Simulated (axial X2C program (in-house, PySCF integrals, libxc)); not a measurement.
# A two-component session on AtH⁺: properties at the nuclei

Aim: properties at the nuclei of AtH⁺, with spin–orbit coupling in the Hamiltonian from the start.

Program: an in-house X2C program for linear molecules on PySCF integrals. Level of theory: two-component X2C with atomic mean-field terms, At dyall-cv3z, H dyall-v3z. These are calculated values, not measurements.

## Step 1: Input

The input, task.json:

```json
{"zs": [85, 1], "q": 1, "bas": ["dyall-cv3z", "dyall-v3z"], "r0": 1.79, "levels": ["PBE0", "HF", "PBE50", "PBE", "LDA"], "nst": 3}
```

Keys: zs atomic numbers; q charge; bas basis sets; r0 starting distance in Å; levels methods (HF also brings MP2); nst determinants followed.

On the command line:

```bash
python soeom.py task.json out
```

Nuclei are Gaussian, cores are contracted, and the Gaunt term is on.

## Step 2: Expectation values, lowest determinant

R = 1.746 Å. State: Ω = 3/2 (unpaired: ω = 3/2).

Output of the PBE0 run:

```text
two-component X2C + atomic mean field  PBE0
basis functions 165  fitting functions 914  grid points 5069
iter        total energy     max residual
   1     -22884.621993940     1.24e+01
   2     -22884.971263381     8.00e-02
   3     -22884.971502361     2.02e-02
   4     -22884.971819803     9.55e-03
   5     -22884.971824676     1.10e-03
   6     -22884.971829698     1.23e-03
   7     -22884.971829849     4.05e-04
   8     -22884.971829921     7.54e-05
   9     -22884.971829921     2.47e-05
  10     -22884.971829922     6.26e-06
converged
one-electron -31231.61005906  Coulomb 8765.06543298  exact exchange -103.71943297  xc functional -317.49887720  nuclear repulsion 25.76177716  atomic mean-field constant -22.97067083
```

The highest occupied spinor is 98% At p, 2% H p.

```tsv
level	Eeff magnitude (GV/cm)	Ws magnitude At (kHz)	A∥/gI At (MHz)	qzz At (a.u.)	A∥/gI H (MHz)	qzz H (a.u.)
PBE0	11.6	9.52	1060	12.64	-0.221	0.10
HF	23.3	19.4	705	13.62	-2.61	0.10
PBE50	14.3	11.8	963	12.96	-0.561	0.10
PBE	9.27	7.54	1180	12.29	0.148	0.11
LDA	7.32	5.86	1280	11.58	0.733	0.10
```

Eeff is the effective electric field on the electron dipole moment in this Ω state and Ws the scalar–pseudoscalar constant (defined with the proton number Z and per Ω); A∥ is the parallel hyperfine constant, which follows by multiplying with the nuclear g factor gI = μI/(I μN); qzz is the electric field gradient, eQq0 = 234.96 MHz × Q/barn × qzz. The operators were transformed with the bare-nucleus X2C matrices.

## Step 3: Expectation values, a higher determinant

R = 1.746 Å. State: Ω = 1/2 (unpaired: ω = 1/2), 1.76 eV above the lowest in the PBE0 search for states (made at or near this distance, with looser thresholds).

Output of the PBE0 run:

```text
two-component X2C + atomic mean field  PBE0
basis functions 165  fitting functions 914  grid points 5069
iter        total energy     max residual
   1     -22884.564045231     1.33e+01
   2     -22884.905976830     9.81e-02
   3     -22884.906195502     2.23e-02
   4     -22884.906539543     1.20e-02
   5     -22884.906545529     1.17e-03
   6     -22884.906551049     1.82e-03
   7     -22884.906551485     4.18e-04
   8     -22884.906551648     3.29e-04
   9     -22884.906551668     8.04e-05
  10     -22884.906551669     2.21e-06
converged
one-electron -31230.88737268  Coulomb 8764.38467175  exact exchange -103.71354839  xc functional -317.48140868  nuclear repulsion 25.76177716  atomic mean-field constant -22.97067083
```

The highest occupied spinor is 97% At p, 2% H p.

```tsv
level	Eeff magnitude (GV/cm)	Ws magnitude At (kHz)	A∥/gI At (MHz)	qzz At (a.u.)	A∥/gI H (MHz)	qzz H (a.u.)
PBE0	80.6	202	11200	10.11	83.8	0.11
HF	65.3	160	10300	11.27	118	0.11
PBE50	80	200	11100	10.33	89	0.11
PBE	79.9	201	11100	9.96	78.5	0.11
LDA	83.2	209	10800	9.87	73	0.11
```

## Step 4: Outcome

```
                                  quantity                        value
                              lowest state  Ω = 3/2 (unpaired: ω = 3/2)
              Eeff magnitude (GV/cm), PBE0                         11.6
               Ws magnitude At (kHz), PBE0                         9.52
                      A∥/gI At (MHz), PBE0                         1060
                       qzz At (a.u.), PBE0                        12.64
                              higher state  Ω = 1/2 (unpaired: ω = 1/2)
Eeff magnitude (GV/cm), PBE0, higher state                         80.6
 Ws magnitude At (kHz), PBE0, higher state                          202
        A∥/gI At (MHz), PBE0, higher state                        11200
         qzz At (a.u.), PBE0, higher state                        10.11
```

In the first state, the effective field runs from 7.32 to 23.3 GV/cm over the mean-field levels, so the levels don't agree on it. The expectation values come from single determinants. Eeff is the effective electric field on the electron dipole moment in this Ω state and Ws the scalar–pseudoscalar constant (defined with the proton number Z and per Ω); A∥ is the parallel hyperfine constant, which follows by multiplying with the nuclear g factor gI = μI/(I μN); qzz is the electric field gradient, eQq0 = 234.96 MHz × Q/barn × qzz. The operators were transformed with the bare-nucleus X2C matrices.

Of two timed runs behind this (inputs of 2 atoms), the shorter took 2 s of wall time and the longer 2.3 s, on one thread of Intel Xeon 6975P-C (Granite Rapids). The hosts were shared, so the times are rough.
